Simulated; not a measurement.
Task: a rigid torsion scan of C2H7BBrN, SMILES CCB(N)Br, with the DFT code, driven from Python. Give the script and its output. Use (for the species named): CAM-B3LYP, def2-SVP basis, multiplicity 1.

```xyz
12

C    -1.5575   -0.0037   -0.1220
C    -0.2387   -0.5455   -0.4586
B     0.9002    0.4990   -0.1453
N     2.0563    0.1833    0.9183
Br    1.0620    2.2107   -1.1646
H    -1.8043    0.9583   -0.7542
H    -2.3628   -0.7117   -0.3501
H    -1.6310    0.3283    0.9358
H    -0.1846   -0.7926   -1.4924
H    -0.0798   -1.4644    0.1643
H     1.4662    0.0039    1.8413
H     2.4510   -0.7207    0.6615
```

`torsion.py`
```python
"""Rigid torsion scan of C2H7BBrN."""

import dft
from ase import Atoms


def main() -> None:
    atoms = Atoms(["C", "C", "B", "N", "Br", "H", "H", "H", "H", "H", "H", "H"], positions=[
        [-1.5575, -0.0037, -0.122],
        [-0.2387, -0.5455, -0.4586],
        [0.9002, 0.499, -0.1453],
        [2.0563, 0.1833, 0.9183],
        [1.062, 2.2107, -1.1646],
        [-1.8043, 0.9583, -0.7542],
        [-2.3628, -0.7117, -0.3501],
        [-1.631, 0.3283, 0.9358],
        [-0.1846, -0.7926, -1.4924],
        [-0.0798, -1.4644, 0.1643],
        [1.4662, 0.0039, 1.8413],
        [2.451, -0.7207, 0.6615],
    ])

    # relax first, so that the scan starts from a minimum
    first = (
        dft.Crystal.molecule_from_ase(atoms).calculation()
        .basis(gaussian="def2-SVP")
        .functional("CAM-B3LYP")
        .relax(force_tolerance=0.02, max_steps=80)
    )
    atoms.positions = first.run().report["positions_ang"]

    start = atoms.get_dihedral(1, 2, 3, 10)
    energies = {}
    for turn in range(0, 360, 30):
        turned = atoms.copy()
        turned.set_dihedral(1, 2, 3, 10, start + turn, indices=[3, 10, 11])
        base = (
            dft.Crystal.molecule_from_ase(turned).calculation()
            .basis(gaussian="def2-SVP")
            .functional("CAM-B3LYP")
        )
        energies[round((start + turn) % 360)] = base.run().report["free_energy_ev"]
    floor = min(energies.values())
    print("dihedral C1-B2-N3-H10 (deg)   E - E(min) (kcal/mol)")
    for angle, e in sorted(energies.items()):
        print(f"{angle:8d} {23.060548 * (e - floor):14.3f}  " + "#" * int(30 * (e - floor) / max(max(energies.values()) - floor, 1e-9)))


if __name__ == "__main__":
    main()
```

Running `python torsion.py` prints:
```text
dihedral C1-B2-N3-H10 (deg)   E - E(min) (kcal/mol)
      29          6.071  ######
      59         20.341  ####################
      89         29.455  ##############################
     119         20.291  ####################
     149          6.027  ######
     179          0.000
     209          6.042  ######
     239         20.312  ####################
     269         29.453  #############################
     299         20.315  ####################
     329          6.053  ######
     359          0.025
```

The scan is rigid and the energies are electronic, in a modest basis. With rigid groups the curve can differ much from the relaxed path, the start wasn't checked as a minimum of this torsion, and equivalent turns needn't return to the same energy. Finished in 4.6 min on 1 thread of Arm Neoverse V1, on a shared host, peak memory 0.46 GiB.
